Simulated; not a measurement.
# MgBe5: properties of a relaxed candidate, part 3 of 4

The task, for MgBe5: compute bands, density of states and charges, tighten the relaxation, compute its phonons and see how the gap depends on the functional.

DFT PBE, scalar-relativistic, plane waves, PAW. The steps go on from the part before.

**4. Force constants and dispersion**

Input file input.yaml:

```yaml
crystal:
  lattice:
    - [4.4308920652, 0.0, 0.0]
    - [-2.2154460326, 3.8372650899, 0.0]
    - [0.0, 0.0, 3.5644540286]
  atoms:
    - { symbol: Mg, position: [0.0, 0.0, 0.0] }
    - { symbol: Be, position: [0.3333333333, 0.6666666667, 0.0] }
    - { symbol: Be, position: [0.6666666667, 0.3333333333, 0.0] }
    - { symbol: Be, position: [0.5, 0.0, 0.5] }
    - { symbol: Be, position: [0.5, 0.5, 0.5] }
    - { symbol: Be, position: [0.0, 0.5, 0.5] }
basis:
  ecutwfc: 420
kpoints:
  mp_grid: { grid: [12, 12, 10] }
hamiltonian:
  xc: pbe
scf:
  occupations: { method: fermi_dirac, width: 0.15 }
output:
  eigenvalues: true
phonons:
  method: dfpt
  eigenvectors: true
  qmesh: [2, 2, 2]
  temperatures: { t_max: 1000, t_step: 100 }
  qpath:
    path:
      - [[0.0, 0.0, 0.0], [0.5, 0.0, 0.0], [0.33333333, 0.33333333, 0.0], [0.0, 0.0, 0.0], [0.0, 0.0, 0.5], [0.5, 0.0, 0.5], [0.33333333, 0.33333333, 0.5], [0.0, 0.0, 0.5]]
      - [[0.5, 0.0, 0.5], [0.5, 0.0, 0.0]]
      - [[0.33333333, 0.33333333, 0.5], [0.33333333, 0.33333333, 0.0]]
    npoints: 8
```

Command:

```
dft run input.yaml --threads 1 --pin off --max-ram 2048MiB --backend cpu --events-out ev --progress --plain --runs-dir out
```

Log:

```text
Warning: phonons: the dynamical matrix that this run interpolates holds no multipole term above the dipole-dipole one, and a site of this crystal is no centre of inversion, so its interpolated transverse optical and acoustic branches and sound speeds can stay off near Gamma, and the density of states and the thermodynamics with them. What a run solves at a wave vector of phonons.qpoints, Gamma apart, where the deck admits one, is free of this, and under fd what a larger phonons.supercell samples
Warning: RAYON_NUM_THREADS=1 ignored (pool sized by the plan → 1); use --threads N
Engine: dft, x86_64-unknown-linux-gnu
Pseudopotentials: kind: paw
Pseudopotential: Mg, paw, valence charge 10, recommended cutoff 420 eV (normal), Mg.paw
Pseudopotential: Be, paw, valence charge 2, recommended cutoff 420 eV (normal), Be.paw
Functional definition: PBE
  parameter kappa = 0.804
  parameter beta = 0.06672455060314922
  exchange = pbe_x(kappa = kappa, mu = beta*pi^2/3)
  correlation = pbe_c(beta = beta)
Crystal: 6 atoms, lattice volume = 60.605 Å³
Basis set: ecut = 420 eV, 1181 PW (Γ), exchange–correlation on 60×60×48 points (8 copies of the dense FFT grid, shifted against one another)
Bands: 16, of which v1, the nominal top of the filled ones, is band 10 counted from 1 (9 counted from 0)
Symmetry: 24 space group operations
k-points: 114 of 1440
Non-local potential: Mg, projectors of the file, l = 0: 3, l = 1: 2, l = 2: 1
Non-local potential: Be, projectors of the file, l = 0: 2, l = 1: 2, l = 2: 1
PAW form: soft (Blöchl's): semilocal exchange-correlation on the pseudo side does not see the compensation charge
PAW one-centre angular grid: Mg, 110 points (default); XC on 64 Gauss nodes
PAW one-centre angular grid: Be, 110 points (default); XC on 64 Gauss nodes
Initial density: superposition of atomic densities (neutral atoms: chi_scale 0, normalization atom), corrected by the library's trained network
Initial wavefunctions: pseudopotential atomic-orbital guess
Functional: x = pbe(κ = 0.804, μ = 0.2195149727645171), c = pbe(β = 0.06672455060314922)
SCF iter   1: F=—  HF=-2387.286709 eV  |F-HF|=—  |Δ(HF+E_count)|=         —  Δρ=2.69e-3  dr2=9.14e-3  ethr=1.77e-3  ⟨swp⟩=5.3  Hψ=9928  notcnv=0
preconditioner: auto → none  [metal: Δε(μ)=0.029 eV  Ē_g=8.279 eV  σ=0.150 eV  W_gap=0.05  n_scr=8 (ndim 8)  ℏωp=16.5 eV  f_vac=0.000  D(μ)=1.54/eV (n_scr^D=8)  sad-step TF]
SCF iter   2: F=—  HF=-2387.284938 eV  |F-HF|=—  |Δ(HF+E_count)|=   1.77e-3  Δρ=1.77e-3  dr2=4.21e-3  ethr=4.57e-5  ⟨swp⟩=1.0  Hψ=2736  notcnv=0
SCF iter   3: F=—  HF=-2387.283564 eV  |F-HF|=—  |Δ(HF+E_count)|=   1.37e-3  Δρ=6.23e-4  dr2=7.30e-5  ethr=2.11e-5  ⟨swp⟩=2.5  Hψ=2835  notcnv=0
SCF iter   4: F=—  HF=-2387.283454 eV  |F-HF|=—  |Δ(HF+E_count)|=   1.11e-4  Δρ=1.89e-4  dr2=6.11e-6  ethr=3.65e-7  ⟨swp⟩=2.6  Hψ=2793  notcnv=0
SCF iter   5: F=—  HF=-2387.283443 eV  |F-HF|=—  |Δ(HF+E_count)|=   1.08e-5  Δρ=5.88e-5  dr2=9.08e-7  ethr=3.06e-8  ⟨swp⟩=2.2  Hψ=2882  notcnv=0
SCF iter   6: F=—  HF=-2387.283442 eV  |F-HF|=—  |Δ(HF+E_count)|=   6.94e-7  Δρ=2.62e-5  dr2=1.36e-7  ethr=4.54e-9  ⟨swp⟩=2.5  Hψ=2927  notcnv=0
SCF iter   7: F=—  HF=-2387.283442 eV  |F-HF|=—  |Δ(HF+E_count)|=   2.05e-7  Δρ=2.33e-6  dr2=9.58e-10  ethr=6.79e-10  ⟨swp⟩=2.0  Hψ=2329  notcnv=0
SCF iter   8: F=-2387.283442 eV  HF=-2387.283442 eV  |F-HF|=5.00e-12  |Δ(HF+E_count)|=   1.85e-9  Δρ=8.77e-8  dr2=6.13e-12  ethr=1.00e-12  ⟨swp⟩=4.5  Hψ=8376  notcnv=0
the search or the solves at the SCF's close seem to have found levels that the self-consistency loop had missed (the run counts 2). By its estimate they hold under 1e-12 electrons; where the run keeps them, the occupations were computed again with them
SCF 1 converged in 8 iterations: F = -2387.283442 eV  dr2 = 6.13e-12
Initial density: read from a saved state, or passed on in memory by an earlier SCF of this step, an earlier step, the calling program or the single point that the run made first
iter 1 solved again at ethr=1.43e-9 eV; its pass at ethr=3.10e-3 eV (dr2=2.87e-7 eV) is discarded
SCF iter   1: F=—  HF=-2387.283442 eV  |F-HF|=—  |Δ(HF+E_count)|=         —  Δρ=9.70e-8  dr2=7.20e-12  ethr=1.43e-9  ⟨swp⟩=3.6  Hψ=15379  notcnv=0
preconditioner: auto → none  [metal: Δε(μ)=0.031 eV  Ē_g=8.272 eV  σ=0.150 eV  W_gap=0.05  n_scr=8 (ndim 8)  ℏωp=16.5 eV  f_vac=0.000  D(μ)=1.54/eV (n_scr^D=8)]
SCF iter   2: F=-2387.283442 eV  HF=-2387.283442 eV  |F-HF|=0.00e0  |Δ(HF+E_count)|=   1.48e-9  Δρ=3.91e-8  dr2=7.90e-13  ethr=1.00e-12  ⟨swp⟩=5.1  Hψ=6699  notcnv=0
SCF 2 converged in 2 iterations: F = -2387.283442 eV  dr2 = 7.90e-13
phonons: the bands overlap, so this run is a metal and interpolates without the dipole-dipole term. If the crystal is really an insulator or semiconductor, its LO-TO splitting is missing
NSCF: frozen V_eff on 114 k-points
NSCF: frozen V_eff on 258 k-points
DFPT response loops at q = (0, 0, 0) (fractional): preconditioner auto → Kerker (q_TF=auto, 2.268 Å⁻¹) (partly filled bands, converged f_vac=0.000); β = 1.00, the filter's whole step (`scf.mixing.beta` (0.50) is not read by the response loops under this deck's `scf.mixing.preconditioner`; to damp them name `kerker` or `kerker_dos`, under which they read `scf.mixing.beta`, and type it under 1.00, their step now; both keys bind the ground state too); Broyden in place of MSR1
NSCF: frozen V_eff on 516 k-points
DFPT response loops at q = (0, 0, -0.5) (fractional): mixed as the last ones told, above
NSCF: frozen V_eff on 888 k-points
DFPT response loops at q = (0, -0.5, 0) (fractional): mixed as the last ones told, above
NSCF: frozen V_eff on 888 k-points
DFPT response loops at q = (0, -0.5, -0.5) (fractional): mixed as the last ones told, above
SCF converged after 8 iterations
Free energy (F): -2387.283442 eV
Harris-Foulkes:  -2387.283442 eV  (|F-HF|=5.00e-12)
Internal energy: -2387.173393 eV  (E = F + TS)
E sigma→0 (E₀):  -2387.228417 eV
Entropy (-TS):   -0.110049 eV (-18.342 meV/atom)
Fermi energy:    7.148881 eV
--- Per-component energies (eV) ---
  E_band       = -311.412387
  E_kinetic    = 177.763319
  E_local      = -1710.912448  (includes V_loc(G=0)·N_el)
  E_nonlocal   = 117.817359
  E_hartree    = 638.944704
  E_xc         = -126.786927
  E_vxc        = -140.008521  (∫ρ·V_xc dr)
  E_paw        = -589.706724  (= ΣΔE_a)
  E_vpaw       = -33.961586  (= ΣTr[D̂ρ^β])
  E_aug_tail   = -0.000010  (compensation charges beyond the density's cutoff)
  E_ewald      = -894.292664
  E_smearing   = -0.110049  (= −TS)
  E_closure    = -0.000000  (closes the sum)
  Σ components = -2387.283442   (vs F -2387.283442, Δ=0.00e0)
--- Band table (eV; the first three rows and the last of 114) ---
  k-point 0: bands = ["-68.3379", "-35.0936", "-35.0936", "-35.0860", "-2.6740", "3.4862", "4.6397", "5.3224", "5.3224", "5.3737", "5.3737", "9.4155", "9.9708", "12.2947", "13.3690", "13.3690"]
  k-point 1: bands = ["-68.3379", "-35.0936", "-35.0936", "-35.0864", "-2.5812", "3.4986", "4.0887", "5.4102", "5.4102", "5.4270", "5.4270", "9.6527", "10.5283", "12.0711", "13.0201", "13.0201"]
  k-point 2: bands = ["-68.3378", "-35.0935", "-35.0935", "-35.0876", "-2.3032", "2.9505", "3.5317", "5.5107", "5.5107", "5.7376", "5.7376", "9.9327", "11.5777", "12.0601", "12.2901", "12.2901"]
  k-point 113: bands = ["-68.3377", "-35.0936", "-35.0936", "-35.0907", "1.5849", "1.5849", "2.0352", "2.0352", "3.2343", "3.5077", "9.5822", "9.5822", "11.8632", "11.8632", "12.2355", "15.3815"]
--- Phonons (Γ-DFPT): 7 representative perturbations + reference (Σ response iterations 21) ---
  ASR residual: 3.014e-4 → 0.000e0 eV/Å²; symmetrization residual: 2.464e-6 eV/Å²
  ASR residual per site (eV/Å²): 8.72e-5 3.01e-4 3.01e-4 2.07e-4 2.07e-4 2.07e-4
  Γ frequencies (cm⁻¹): 0.00 0.00 0.00 205.12 283.60 330.37 330.37 417.28 417.28 457.03 457.03 487.34 487.34 547.31 594.33 594.33 686.70 687.18
--- Phonons (arbitrary-q DFPT): 4 irreducible q on the 2×2×2 mesh ---
  q = [0.0000, 0.0000, 0.0000] (star 1, of the zone-centre solve; hermiticity 4.69e-7, symmetrization 1.54e-9): -0.00 0.00 0.00 205.12 283.60 330.37 330.37 417.28 417.28 457.03 457.03 487.34 487.34 547.31 594.33 594.33 686.70 687.18
  q = [0.0000, 0.0000, -0.5000] (star 1, 7 solved perturbations in 1518 linear systems a pass and spin channel, the states on 258 of 1440 k-point pairs; hermiticity 1.05e-7, symmetrization 1.64e-10): 177.80 240.07 240.07 300.32 300.32 329.54 372.58 372.58 477.93 477.93 485.35 547.31 557.85 557.85 573.14 575.91 575.91 731.51
  q = [0.0000, -0.5000, 0.0000] (star 3, 12 solved perturbations in 3654 linear systems a pass and spin channel, the states on 444 of 1440 k-point pairs; hermiticity 2.26e-7, symmetrization 3.09e-13): 163.71 193.15 228.52 268.30 288.88 329.01 365.63 395.18 420.05 422.24 447.24 466.52 508.54 542.41 560.95 619.48 620.74 656.71
  q = [0.0000, -0.5000, -0.5000] (star 3, 12 solved perturbations in 3654 linear systems a pass and spin channel, the states on 444 of 1440 k-point pairs; hermiticity 2.46e-7, symmetrization 1.74e-9): 171.52 182.21 293.50 305.38 331.04 341.11 375.55 385.94 398.78 454.40 462.02 471.63 548.46 551.29 573.51 580.73 607.51 690.30
  sum rule: each row above includes the acoustic sum rule's correction from the zone centre's row sums; it moved no ω² by more than (3.02 cm⁻¹)²
  mesh force constants: q→R imaginary residual 1.06e-17; ASR residual 3.014e-4 → 0.000e0 eV/Å²; symmetrization residual 1.421e-14 eV/Å²
  interpolated dispersion: 75 rows × 18 modes
  density of states and harmonic sums: on the 16×16×18 q-mesh, interpolated from the force constants of a 2×2×2 supercell (no non-analytic term)
  largest difference from the sums on the solved wave vectors: F 5.74e-2 eV, S 8.96e-5 and C_V 3.23e-5 eV/K
  zero-point energy: 0.471652 eV/cell   skipped modes (ω ≤ 0): 3   left out of the sums: 3.62e-5 of the cell's modes: C_V's classical limit lies that fraction below 3 k_B per atom; for a crystal, a wire or a layer, F and S can be off by more, and a phonons.interpolated_qmesh denser along its periods is the remedy for the sampling
```

Wall time 9.6 min (1 thread of Intel Xeon Platinum 8488C (Sapphire Rapids), shared host); peak memory 1.3 GiB.

Frequencies at the path's corners, from the force constants of the 2×2×2 mesh (cm⁻¹):

```
point                                                              frequencies
    M  164 193 228 268 289 329 366 395 420 422 447 466 508 542 561 620 621 657
    K  165 230 230 324 324 333 333 372 374 406 470 470 518 552 578 578 639 639
    A  178 240 240 300 300 330 373 373 478 478 485 547 558 558 573 576 576 732
    L  172 182 294 305 331 341 376 386 399 454 462 472 548 551 574 581 608 690
    H  172 255 255 303 303 321 392 392 418 448 453 496 496 571 571 573 652 652
```

Phonon density of states in bins of 40 cm⁻¹:

| bin centre (cm⁻¹) | share of modes (%) |
| --- | --- |
| 20 | 0.0 |
| 60 | 0.2 |
| 100 | 0.5 |
| 140 | 1.8 |
| 180 | 7.2 |
| 220 | 4.1 |
| 260 | 4.8 |
| 300 | 10.8 |
| 340 | 5.7 |
| 380 | 9.2 |
| 420 | 8.5 |
| 460 | 9.5 |
| 500 | 5.6 |
| 540 | 11.1 |
| 580 | 9.8 |
| 620 | 2.9 |
| 660 | 6.0 |
| 700 | 2.2 |
| 740 | 0.1 |

phthermo.tsv, divided by the number of atoms:

```csv
T (K),F_vib (meV),S (k_B),C_V (k_B)
0,78.6,0.00,0.00
100,78.2,0.19,0.50
200,73.8,0.87,1.51
300,63.1,1.61,2.13
400,46.3,2.27,2.45
500,24.2,2.84,2.63
600,-2.4,3.33,2.73
700,-33.0,3.75,2.80
800,-67.0,4.13,2.84
900,-104.0,4.47,2.88
1000,-143.9,4.77,2.90
```

**5. Level of theory: r2SCAN**

Input file input.yaml:

```yaml
crystal:
  lattice:
    - [4.4281457937, 0.0, 0.0]
    - [-2.2140728969, 3.834886749, 0.0]
    - [0.0, 0.0, 3.5644269069]
  atoms:
    - { symbol: Mg, position: [0.0, 0.0, 0.0] }
    - { symbol: Be, position: [0.3333333333, 0.6666666667, 0.0] }
    - { symbol: Be, position: [0.6666666667, 0.3333333333, 0.0] }
    - { symbol: Be, position: [0.5, 0.0, 0.5] }
    - { symbol: Be, position: [0.5, 0.5, 0.5] }
    - { symbol: Be, position: [0.0, 0.5, 0.5] }
basis:
  ecutwfc: 500
kpoints:
  mp_grid: { grid: [12, 12, 10] }
  band_path:
    path:
      - [[0.0, 0.0, 0.0], [0.5, 0.0, 0.0], [0.33333333, 0.33333333, 0.0], [0.0, 0.0, 0.0], [0.0, 0.0, 0.5], [0.5, 0.0, 0.5], [0.33333333, 0.33333333, 0.5], [0.0, 0.0, 0.5]]
      - [[0.5, 0.0, 0.5], [0.5, 0.0, 0.0]]
      - [[0.33333333, 0.33333333, 0.5], [0.33333333, 0.33333333, 0.0]]
    npoints: 14
hamiltonian:
  xc: r2scan
scf:
  occupations: { method: gaussian, width: 0.1 }
  n_extra_bands: 15
output:
  forces: true
  stress: true
  eigenvalues: true
  populations: true
  dos: { projected: true, de: 0.02, nscf_kmesh: { grid: [15, 15, 12] } }
  bader: true
```

Command:

```
dft run input.yaml --threads 1 --pin off --max-ram 2048MiB --backend cpu --events-out ev --progress --plain --runs-dir out
```

Log:

```text
Warning: RAYON_NUM_THREADS=1 ignored (pool sized by the plan → 1); use --threads N
scf.n_extra_bands = 15 over 10 filled bands (N_el = 20.0): the run solves 25 bands
[... 2 set-up lines as earlier in the session ...]
Pseudopotential: Mg, paw, valence charge 10, recommended cutoff 500 eV (meta_gga), Mg.paw
Pseudopotential: Be, paw, valence charge 2, recommended cutoff 500 eV (meta_gga), Be.paw
Functional definition: r2SCAN
  parameter k0 = 0.174
  parameter k1 = 0.065
  parameter a1 = 4.9479
  exchange = r2scan_x(k0 = k0, k1 = k1, a1 = a1)
  correlation = r2scan_c
Crystal: 6 atoms, lattice volume = 60.529 Å³
Basis set: ecut = 500 eV, 1525 PW (Γ), exchange–correlation on 144×144×108 points (64 copies of the dense FFT grid, shifted against one another)
Bands: 25, of which v1, the nominal top of the filled ones, is band 10 counted from 1 (9 counted from 0)
[... 2 set-up lines as earlier in the session ...]
k-points: 114 of 1440
[... 3 set-up lines as earlier in the session ...]
PAW frozen core: Mg, regenerated for the run's functional (the file was generated under x = pbe(κ = 0.804, μ = 0.2195149727645171), c = pbe(β = 0.06672455060314922))
PAW frozen core: Be, regenerated for the run's functional (the file was generated under x = pbe(κ = 0.804, μ = 0.2195149727645171), c = pbe(β = 0.06672455060314922))
PAW one-centre angular grid: Mg, 302 points (default); XC on 224 Gauss nodes
PAW one-centre angular grid: Be, 302 points (default); XC on 255 of its mesh's 2635 points in the sphere
[... 2 set-up lines as earlier in the session ...]
Functional: x = r2scan, c = r2scan; τ floored in thin density (d = 2e-4 eV/Å³)
SCF iter   1: F=—  HF=-2392.682774 eV  |F-HF|=—  |Δ(HF+E_count)|=         —  Δρ=5.38e-3  dr2=8.95e-3  dr2_τ=1.30e-1  ethr=1.77e-3  ⟨swp⟩=5.7  Hψ=14197  notcnv=0  defer=326
preconditioner: auto → none  [metal: Δε(μ)=0.035 eV  Ē_g=13.323 eV  σ=0.100 eV  W_gap=0.19  n_scr=8 (ndim 8)  ℏωp=16.5 eV  f_vac=0.000  D(μ)=1.95/eV (n_scr^D=20)  sad-step TF]
SCF iter   2: F=—  HF=-2392.717308 eV  |F-HF|=—  |Δ(HF+E_count)|=   3.45e-2  Δρ=3.07e-3  dr2=3.85e-3  dr2_τ=6.07e-5  ethr=4.47e-5  ⟨swp⟩=2.0  Hψ=5614  notcnv=0  defer=998
SCF iter   3: F=—  HF=-2392.718331 eV  |F-HF|=—  |Δ(HF+E_count)|=   1.02e-3  Δρ=6.45e-4  dr2=3.06e-4  dr2_τ=1.02e-5  ethr=1.93e-5  ⟨swp⟩=1.0  Hψ=1852  notcnv=0  defer=998
SCF iter   4: F=—  HF=-2392.718278 eV  |F-HF|=—  |Δ(HF+E_count)|=   5.34e-5  Δρ=1.19e-4  dr2=1.15e-5  dr2_τ=3.13e-7  ethr=1.53e-6  ⟨swp⟩=2.0  Hψ=2438  notcnv=0  defer=998
SCF iter   5: F=—  HF=-2392.718278 eV  |F-HF|=—  |Δ(HF+E_count)|=   4.08e-7  Δρ=5.01e-5  dr2=1.49e-6  dr2_τ=4.98e-8  ethr=5.74e-8  ⟨swp⟩=2.4  Hψ=2852  notcnv=0  defer=998
SCF iter   6: F=-2392.718279 eV  HF=-2392.718279 eV  |F-HF|=3.21e-9  |Δ(HF+E_count)|=   7.12e-7  Δρ=9.54e-6  dr2=8.60e-8  dr2_τ=1.24e-9  ethr=5.00e-10  ⟨swp⟩=8.5  Hψ=15114  notcnv=0
SCF 1 converged in 6 iterations: F = -2392.718279 eV  dr2 = 8.60e-8
NSCF: frozen V_eff on 129 k-points
NSCF: frozen V_eff on 189 k-points
```

Run time: 3.7 min. Hardware: 1 thread of Intel Xeon Platinum 8488C (Sapphire Rapids), shared host.

It was stopped at the time limit.

(Continued in part 4 of 4.)
